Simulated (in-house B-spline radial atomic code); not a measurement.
# Lv³⁺: binding energies from hole states

Aim: the cost of two holes at once in Lv³⁺, against the sum of the two single holes.

Program: in-house B-spline radial atomic code version 1. Level of theory: Dirac-Hartree-Fock, average of configuration, Fermi nucleus, basis-set limit. These are calculated values, not measurements, unless marked.

**1. Starting point**

```
element       : livermorium (Z = 116)
charge        : +3
electrons     : 113
configuration : [Rn] 5f14 6d10 7s2 7p1
Hamiltonian   : Dirac-Coulomb
nucleus       : Fermi, rms radius 6.123 fm
```

The outer shells:

[Rn] 5f14 6d10 7s2 7p1
```
[Rn] core
5f [↑↓][↑↓][↑↓][↑↓][↑↓][↑↓][↑↓]
6d [↑↓][↑↓][↑↓][↑↓][↑↓]
7s [↑↓]
7p [↑ ][  ][  ]
```

The boxes draw the filling by Hund's rule, which heavy ions in jj coupling don't follow; these runs average over all states of the configuration.

The configuration is taken from the isoelectronic series, and need not be the lowest at this charge.

Settings, as recorded:

```ini
Z = 116
electrons = 113.0
configuration = [Rn] 5f14 6d10 7s2 7p1
hamiltonian = dirac
method = hf
spin_polarised = False
nucleus = fermi
rms_radius = 6.122588435307758
mass_number = 293
atomic_mass = 293.204583
speed_of_light = 137.035999084
```

This reference run was done before. Its total energy is -52204.563197 hartree, and its levels are (the highest eight at most):

```
orbital  occupation  energy (eV)  <r> (bohr)
  5f5/2           6      -174.44      0.6348
  5f7/2           8      -165.65      0.6492
  6p3/2           4      -125.57       1.113
  6d3/2           4      -63.761       1.336
  6d5/2           6      -58.070       1.419
  7s1/2           2      -51.841       1.897
  7p1/2    0.333333      -39.686       2.152
  7p3/2    0.666667      -29.980       2.709
```

Single holes known from earlier runs (ΔSCF): 1s 212012.8 eV, 3s 12029.9 eV, 3p3/2 8244.26 eV, 3d5/2 6875.58 eV, 4p3/2 2364.29 eV, 4d3/2 1948.13 eV, 5p1/2 883.33 eV, 5p3/2 609.12 eV, 5d3/2 427.02 eV.

**2. The 1s and 4p3/2 holes**

In configurations, a minus sign after the shell means j = l − 1/2 and a plus sign j = l + 1/2; the count of electrons follows.

Settings: those of step 1 with these lines changed.

```diff
@@ -1,4 +1,4 @@
 Z = 116
-electrons = 113.0
-configuration = [Rn] 5f14 6d10 7s2 7p1
+electrons = 111.0
+configuration = 1s1 2s2 2p6 3s2 3p6 3d10 4s2 4p-2 4p+3 4d10 4f14 5s2 5p6 5d10 5f14 6s2 6p6 6d10 7s2 7p1
 hamiltonian = dirac
```

From the run's result record (rounded, not every field):

```text
{
  "status": "converged",
  "iterations": 10,
  "energy [hartree]": {"total": -44323.2303113, "kinetic": 63940.870002, "nuclear": -124974.320432, "coulomb": 17311.7337587, "exact_exchange": -601.513639468},
  "breit [hartree]": {"gaunt": 56.07388, "retardation": -7.14594, "frequency_dependence": -1.629541},
  "qed [hartree]": {"uehling": -26.34809, "wichmann_kroll": 1.689186},
  "recoil [hartree]": 0.04282838,
  "orbitals [hartree, bohr; first row names the columns]": [
    ["name", "occ", "eps", "<r>"],
    ["1s1/2", 1.0, -7897.7372, 0.0091386],
    ["2s1/2", 2.0, -1653.5974, 0.037155],
    ["2p1/2", 2.0, -1626.7897, 0.028272],
    ["2p3/2", 4.0, -1119.7686, 0.042425],
    ["3s1/2", 2.0, -455.95968, 0.099073],
    ["3p1/2", 2.0, -438.98509, 0.09078],
    ["3p3/2", 4.0, -314.59201, 0.11598],
    ["3d3/2", 4.0, -283.80003, 0.098552],
    ["3d5/2", 6.0, -263.56798, 0.10527],
    ["4s1/2", 2.0, -137.98986, 0.21222],
    ["4p1/2", 2.0, -129.06353, 0.20664],
    ["4p3/2", 3.0, -92.70431, 0.25174],
    ["4d3/2", 4.0, -77.314752, 0.24164],
    ["4d5/2", 6.0, -71.464098, 0.25326],
    ["4f5/2", 6.0, -51.465234, 0.23191],
    ["4f7/2", 8.0, -49.731823, 0.23722],
    ["5s1/2", 2.0, -40.58684, 0.41741],
    ["5p1/2", 2.0, -36.200728, 0.42072],
    ["5p3/2", 4.0, -25.359288, 0.50272],
    ["5d3/2", 4.0, -18.526473, 0.52528],
    ["5d5/2", 6.0, -16.96782, 0.54897],
    ["5f5/2", 6.0, -8.527179, 0.60678],
    ["5f7/2", 8.0, -8.1615777, 0.62023],
    ["6s1/2", 2.0, -10.612483, 0.82656],
    ["6p1/2", 2.0, -8.7966998, 0.86583],
    ["6p3/2", 4.0, -6.108287, 1.0624],
    ["6d3/2", 4.0, -3.6593661, 1.236],
    ["6d5/2", 6.0, -3.398529, 1.3056],
    ["7s1/2", 2.0, -2.9446356, 1.7398],
    ["7p1/2", 0.33333, -2.4385386, 1.9129],
    ["7p3/2", 0.66667, -1.9294011, 2.3395]
  ],
  "sum_r [bohr^k]": {"-1": 1078.21, "1": 53.32113, "2": 52.27287},
  "energy_minus_base [hartree]": 7881.33289
}
```

It took 1.6 s on 1 thread, shared host.

energy_minus_base is the energy less that of the reference run.

**3. The 3d5/2 and 4p3/2 holes**

Settings, as recorded:

```ini
Z = 116
electrons = 111.0
configuration = 1s2 2s2 2p6 3s2 3p6 3d-4 3d+5 4s2 4p-2 4p+3 4d10 4f14 5s2 5p6 5d10 5f14 6s2 6p6 6d10 7s2 7p1
hamiltonian = dirac
method = hf
spin_polarised = False
nucleus = fermi
rms_radius = 6.122588435307758
mass_number = 293
atomic_mass = 293.204583
speed_of_light = 137.035999084
```

Results of the run:

```text
{
  "status": "converged",
  "iterations": 10,
  "energy [hartree]": {"total": -51862.5882032, "kinetic": 77429.8210222, "nuclear": -146326.98317, "coulomb": 17736.4251259, "exact_exchange": -701.851181802},
  "breit [hartree]": {"gaunt": 101.3627, "retardation": -10.04676, "frequency_dependence": -2.919547},
  "qed [hartree]": {"uehling": -40.76206, "wichmann_kroll": 2.617433},
  "recoil [hartree]": 0.04456859,
  "orbitals [hartree, bohr; first row names the columns]": [
    ["name", "occ", "eps", "<r>"],
    ["1s1/2", 2.0, -7806.276, 0.0091517],
    ["2s1/2", 2.0, -1632.3907, 0.037464],
    ["2p1/2", 2.0, -1594.2314, 0.028691],
    ["2p3/2", 4.0, -1103.9998, 0.042795],
    ["3s1/2", 2.0, -451.20714, 0.099792],
    ["3p1/2", 2.0, -432.28585, 0.091804],
    ["3p3/2", 4.0, -311.21983, 0.11686],
    ["3d3/2", 4.0, -281.45349, 0.099312],
    ["3d5/2", 5.0, -261.75667, 0.10642],
    ["4s1/2", 2.0, -136.92203, 0.21336],
    ["4p1/2", 2.0, -127.50263, 0.20833],
    ["4p3/2", 3.0, -91.988005, 0.25308],
    ["4d3/2", 4.0, -76.909642, 0.2427],
    ["4d5/2", 6.0, -71.13414, 0.25385],
    ["4f5/2", 6.0, -51.680116, 0.23196],
    ["4f7/2", 8.0, -49.863829, 0.23747],
    ["5s1/2", 2.0, -40.31371, 0.41927],
    ["5p1/2", 2.0, -35.795653, 0.42361],
    ["5p3/2", 4.0, -25.190079, 0.50493],
    ["5d3/2", 4.0, -18.45793, 0.52693],
    ["5d5/2", 6.0, -16.919575, 0.55041],
    ["5f5/2", 6.0, -8.6022694, 0.60555],
    ["5f7/2", 8.0, -8.2204553, 0.61943],
    ["6s1/2", 2.0, -10.551963, 0.83],
    ["6p1/2", 2.0, -8.7058876, 0.87176],
    ["6p3/2", 4.0, -6.0794584, 1.0665],
    ["6d3/2", 4.0, -3.6559406, 1.2386],
    ["6d5/2", 6.0, -3.3979122, 1.3076],
    ["7s1/2", 2.0, -2.9340203, 1.7454],
    ["7p1/2", 0.33333, -2.422168, 1.9243],
    ["7p3/2", 0.66667, -1.9238473, 2.3465]
  ],
  "sum_r [bohr^k]": {"-1": 1262.741, "1": 53.36026, "2": 52.50862},
  "energy_minus_base [hartree]": 341.974993
}
```

Run time: 1.6 s. Hardware: 1 thread, shared host.

**4. The 4d3/2 and 5d3/2 holes**

Settings, as recorded:

```ini
Z = 116
electrons = 111.0
configuration = 1s2 2s2 2p6 3s2 3p6 3d10 4s2 4p6 4d-3 4d+6 4f14 5s2 5p6 5d-3 5d+6 5f14 6s2 6p6 6d10 7s2 7p1
hamiltonian = dirac
method = hf
spin_polarised = False
nucleus = fermi
rms_radius = 6.122588435307758
mass_number = 293
atomic_mass = 293.204583
speed_of_light = 137.035999084
```

Results of the run:

```text
{
  "status": "converged",
  "iterations": 14,
  "energy [hartree]": {"total": -52116.2257084, "kinetic": 77660.3123499, "nuclear": -146973.755615, "coulomb": 17909.9019603, "exact_exchange": -712.684403205},
  "breit [hartree]": {"gaunt": 102.0896, "retardation": -10.17429, "frequency_dependence": -2.975779},
  "qed [hartree]": {"uehling": -40.74107, "wichmann_kroll": 2.61623},
  "recoil [hartree]": 0.04427801,
  "orbitals [hartree, bohr; first row names the columns]": [
    ["name", "occ", "eps", "<r>"],
    ["1s1/2", 2.0, -7800.6213, 0.0091518],
    ["2s1/2", 2.0, -1627.0694, 0.037473],
    ["2p1/2", 2.0, -1588.6237, 0.028695],
    ["2p3/2", 4.0, -1098.9724, 0.042818],
    ["3s1/2", 2.0, -447.60132, 0.099973],
    ["3p1/2", 2.0, -428.21217, 0.092013],
    ["3p3/2", 4.0, -308.23242, 0.11708],
    ["3d3/2", 4.0, -277.38674, 0.09983],
    ["3d5/2", 6.0, -258.10467, 0.10635],
    ["4s1/2", 2.0, -135.49313, 0.21443],
    ["4p1/2", 2.0, -125.53654, 0.20948],
    ["4p3/2", 4.0, -90.761213, 0.25373],
    ["4d3/2", 3.0, -70.223043, 0.23343],
    ["4d5/2", 6.0, -70.120811, 0.25616],
    ["4f5/2", 6.0, -50.087459, 0.23482],
    ["4f7/2", 8.0, -48.666669, 0.24017],
    ["5s1/2", 2.0, -39.88899, 0.42162],
    ["5p1/2", 2.0, -35.227655, 0.42638],
    ["5p3/2", 4.0, -24.960392, 0.5089],
    ["5d3/2", 3.0, -23.514863, 0.54715],
    ["5d5/2", 6.0, -16.738683, 0.55503],
    ["5f5/2", 6.0, -8.3552342, 0.61524],
    ["5f7/2", 8.0, -8.1090396, 0.62664],
    ["6s1/2", 2.0, -10.510428, 0.83359],
    ["6p1/2", 2.0, -8.6449301, 0.87709],
    ["6p3/2", 4.0, -6.0659236, 1.0702],
    ["6d3/2", 4.0, -3.6253123, 1.2449],
    ["6d5/2", 6.0, -3.3878061, 1.3129],
    ["7s1/2", 2.0, -2.9292873, 1.7491],
    ["7p1/2", 0.33333, -2.4150167, 1.9305],
    ["7p3/2", 0.66667, -1.9209428, 2.3506]
  ],
  "sum_r [bohr^k]": {"-1": 1268.316, "1": 53.31765, "2": 52.81367},
  "energy_minus_base [hartree]": 88.3374881
}
```

Wall time 1.9 s (1 thread, shared host).

**5. The 3s and 5p3/2 holes**

Settings, as recorded:

```ini
Z = 116
electrons = 111.0
configuration = 1s2 2s2 2p6 3s1 3p6 3d10 4s2 4p6 4d10 4f14 5s2 5p-2 5p+3 5d10 5f14 6s2 6p6 6d10 7s2 7p1
hamiltonian = dirac
method = hf
spin_polarised = False
nucleus = fermi
rms_radius = 6.122588435307758
mass_number = 293
atomic_mass = 293.204583
speed_of_light = 137.035999084
```

Results of the run:

```text
{
  "status": "converged",
  "iterations": 10,
  "energy [hartree]": {"total": -51738.8247628, "kinetic": 76813.578692, "nuclear": -145637.39313, "coulomb": 17784.7280729, "exact_exchange": -699.738397278},
  "breit [hartree]": {"gaunt": 100.7644, "retardation": -10.00594, "frequency_dependence": -2.989735},
  "qed [hartree]": {"uehling": -40.02841, "wichmann_kroll": 2.575373},
  "recoil [hartree]": 0.04355046,
  "orbitals [hartree, bohr; first row names the columns]": [
    ["name", "occ", "eps", "<r>"],
    ["1s1/2", 2.0, -7807.4664, 0.0091511],
    ["2s1/2", 2.0, -1631.386, 0.037479],
    ["2p1/2", 2.0, -1593.9413, 0.028676],
    ["2p3/2", 4.0, -1103.389, 0.042784],
    ["3s1/2", 1.0, -450.69799, 0.10002],
    ["3p1/2", 2.0, -430.68652, 0.091789],
    ["3p3/2", 4.0, -309.98234, 0.11682],
    ["3d3/2", 4.0, -280.16944, 0.099333],
    ["3d5/2", 6.0, -260.56497, 0.10596],
    ["4s1/2", 2.0, -136.18653, 0.21367],
    ["4p1/2", 2.0, -126.70845, 0.20866],
    ["4p3/2", 4.0, -91.248248, 0.25302],
    ["4d3/2", 4.0, -76.183539, 0.24338],
    ["4d5/2", 6.0, -70.631627, 0.25485],
    ["4f5/2", 6.0, -50.858221, 0.23297],
    ["4f7/2", 8.0, -49.189258, 0.23828],
    ["5s1/2", 2.0, -39.889322, 0.42041],
    ["5p1/2", 2.0, -35.484038, 0.42516],
    ["5p3/2", 3.0, -25.033948, 0.50969],
    ["5d3/2", 4.0, -18.280817, 0.52994],
    ["5d5/2", 6.0, -16.7151, 0.55373],
    ["5f5/2", 6.0, -8.4942963, 0.61084],
    ["5f7/2", 8.0, -8.1161263, 0.62454],
    ["6s1/2", 2.0, -10.507105, 0.83307],
    ["6p1/2", 2.0, -8.6835396, 0.87427],
    ["6p3/2", 4.0, -6.0618272, 1.0676],
    ["6d3/2", 4.0, -3.6470347, 1.2421],
    ["6d5/2", 6.0, -3.3895088, 1.3111],
    ["7s1/2", 2.0, -2.9278222, 1.749],
    ["7p1/2", 0.33333, -2.4193689, 1.9271],
    ["7p3/2", 0.66667, -1.9207057, 2.3506]
  ],
  "sum_r [bohr^k]": {"-1": 1256.77, "1": 53.32032, "2": 52.65985},
  "energy_minus_base [hartree]": 465.738434
}
```

Run time: 1.6 s. Hardware: 1 thread, shared host.

Radial density 4πr²n(r) and radial functions P(r) = rR(r):

```
r (bohr)      4πr²n    3s1/2    5p3/2    7p3/2
 0.00136      119.7   1.2915   0.0144   0.0030
 0.00215      165.6   1.4262   0.0315   0.0066
 0.00339      205.2   1.4021   0.0666   0.0140
 0.00537      219.0   1.0669   0.1356   0.0285
 0.00849      197.8   0.2705   0.2552   0.0536
  0.0134      179.8  -0.9422   0.4219   0.0885
  0.0212      213.3  -1.9792   0.5513   0.1153
  0.0336      228.7  -1.5341   0.4043   0.0835
  0.0531      198.7   1.0374  -0.2170  -0.0478
  0.0840      233.3   3.3913  -0.7462  -0.1547
   0.133      171.7   2.5184   0.0738   0.0277
   0.210      191.9   0.5871   1.0318   0.2017
   0.332      89.68   0.0306  -0.5788  -0.1810
   0.526      77.90  -0.0012  -1.6804  -0.1225
   0.831      35.66   0.0006  -0.5879   0.4363
    1.31      16.57   0.0001  -0.0503  -0.0932
    2.08      3.505  -0.0002  -0.0024  -0.7892
    3.29     0.2320   0.0000  -0.0002  -0.4505
    5.20   0.001934   0.0000   0.0000  -0.0517
    8.23  2.523e-07   0.0000   0.0000  -0.0006
```

On the record's full grid the radial density has clear maxima near r = 0.0054, 0.027, 0.084, 0.21 bohr.

X-ray form factor of the spherical density:

```
sinθ/λ (1/Å)  f (electrons)
           0        111.000
         0.1        107.341
         0.2         98.486
         0.3         88.230
         0.4         78.853
         0.6         64.373
         0.8         54.032
           1         46.229
         1.4         35.629
         1.8         28.778
         2.5         20.209
           4         12.314
           6          8.095
```

**6. The 3p3/2 and 5p1/2 holes**

Settings, as recorded:

```ini
Z = 116
electrons = 111.0
configuration = 1s2 2s2 2p6 3s2 3p-2 3p+3 3d10 4s2 4p6 4d10 4f14 5s2 5p-1 5p+4 5d10 5f14 6s2 6p6 6d10 7s2 7p1
hamiltonian = dirac
method = hf
spin_polarised = False
nucleus = fermi
rms_radius = 6.122588435307758
mass_number = 293
atomic_mass = 293.204583
speed_of_light = 137.035999084
```

Results of the run:

```text
{
  "status": "converged",
  "iterations": 10,
  "energy [hartree]": {"total": -51867.6347392, "kinetic": 77352.8046182, "nuclear": -146310.640305, "coulomb": 17794.0315055, "exact_exchange": -703.830557893},
  "breit [hartree]": {"gaunt": 100.9727, "retardation": -9.99121, "frequency_dependence": -2.83274},
  "qed [hartree]": {"uehling": -40.73336, "wichmann_kroll": 2.61499},
  "recoil [hartree]": 0.04443604,
  "orbitals [hartree, bohr; first row names the columns]": [
    ["name", "occ", "eps", "<r>"],
    ["1s1/2", 2.0, -7805.9643, 0.009151],
    ["2s1/2", 2.0, -1630.9735, 0.037461],
    ["2p1/2", 2.0, -1593.0301, 0.028682],
    ["2p3/2", 4.0, -1102.5309, 0.042825],
    ["3s1/2", 2.0, -449.54458, 0.099813],
    ["3p1/2", 2.0, -430.80026, 0.091855],
    ["3p3/2", 3.0, -310.41387, 0.11718],
    ["3d3/2", 4.0, -279.97751, 0.09942],
    ["3d5/2", 6.0, -260.19688, 0.10604],
    ["4s1/2", 2.0, -136.4413, 0.2138],
    ["4p1/2", 2.0, -126.75609, 0.20896],
    ["4p3/2", 4.0, -91.382498, 0.25252],
    ["4d3/2", 4.0, -76.284709, 0.24333],
    ["4d5/2", 6.0, -70.763539, 0.25494],
    ["4f5/2", 6.0, -51.019726, 0.23296],
    ["4f7/2", 8.0, -49.333866, 0.23844],
    ["5s1/2", 2.0, -39.961595, 0.42053],
    ["5p1/2", 1.0, -35.665617, 0.42653],
    ["5p3/2", 4.0, -25.068307, 0.50738],
    ["5d3/2", 4.0, -18.223124, 0.53048],
    ["5d5/2", 6.0, -16.847432, 0.55257],
    ["5f5/2", 6.0, -8.5060546, 0.61018],
    ["5f7/2", 8.0, -8.1838707, 0.62241],
    ["6s1/2", 2.0, -10.534772, 0.83149],
    ["6p1/2", 2.0, -8.6663784, 0.87326],
    ["6p3/2", 4.0, -6.0732504, 1.0681],
    ["6d3/2", 4.0, -3.6392305, 1.2431],
    ["6d5/2", 6.0, -3.39466, 1.3096],
    ["7s1/2", 2.0, -2.9319062, 1.747],
    ["7p1/2", 0.33333, -2.4166268, 1.9286],
    ["7p3/2", 0.66667, -1.9224633, 2.3484]
  ],
  "sum_r [bohr^k]": {"-1": 1262.599, "1": 53.34368, "2": 52.6494},
  "energy_minus_base [hartree]": 336.928457
}
```

Run time: 1.6 s. Hardware: 1 thread, shared host.

**7. What the holes cost**

| two holes | ΔSCF (eV) | less the two single holes (eV) |
| --- | --- | --- |
| 1s and 4p3/2 | 214462.0 | 84.86 |
| 3d5/2 and 4p3/2 | 9305.61 | 65.74 |
| 4d3/2 and 5d3/2 | 2403.79 | 28.63 |
| 3s and 5p3/2 | 12673.4 | 34.42 |
| 3p3/2 and 5p1/2 | 9168.29 | 40.70 |

What this shows: Two holes cost more than the sum of each, because the second electron leaves a more charged ion. The excess runs from 28.6 eV (4d3/2 and 5d3/2) to 84.9 eV (1s and 4p3/2); it tends to be largest where both holes are compact. Two partly filled shells share a symmetry and can mix in the average, which may lower the energy, in these hole states: 1s and 4p3/2; 3d5/2 and 4p3/2; 4d3/2 and 5d3/2; 3s and 5p3/2; 3p3/2 and 5p1/2; 3p3/2; 4p3/2; 5p1/2; 5p3/2. Values are for the free ion, measured from the vacuum level.
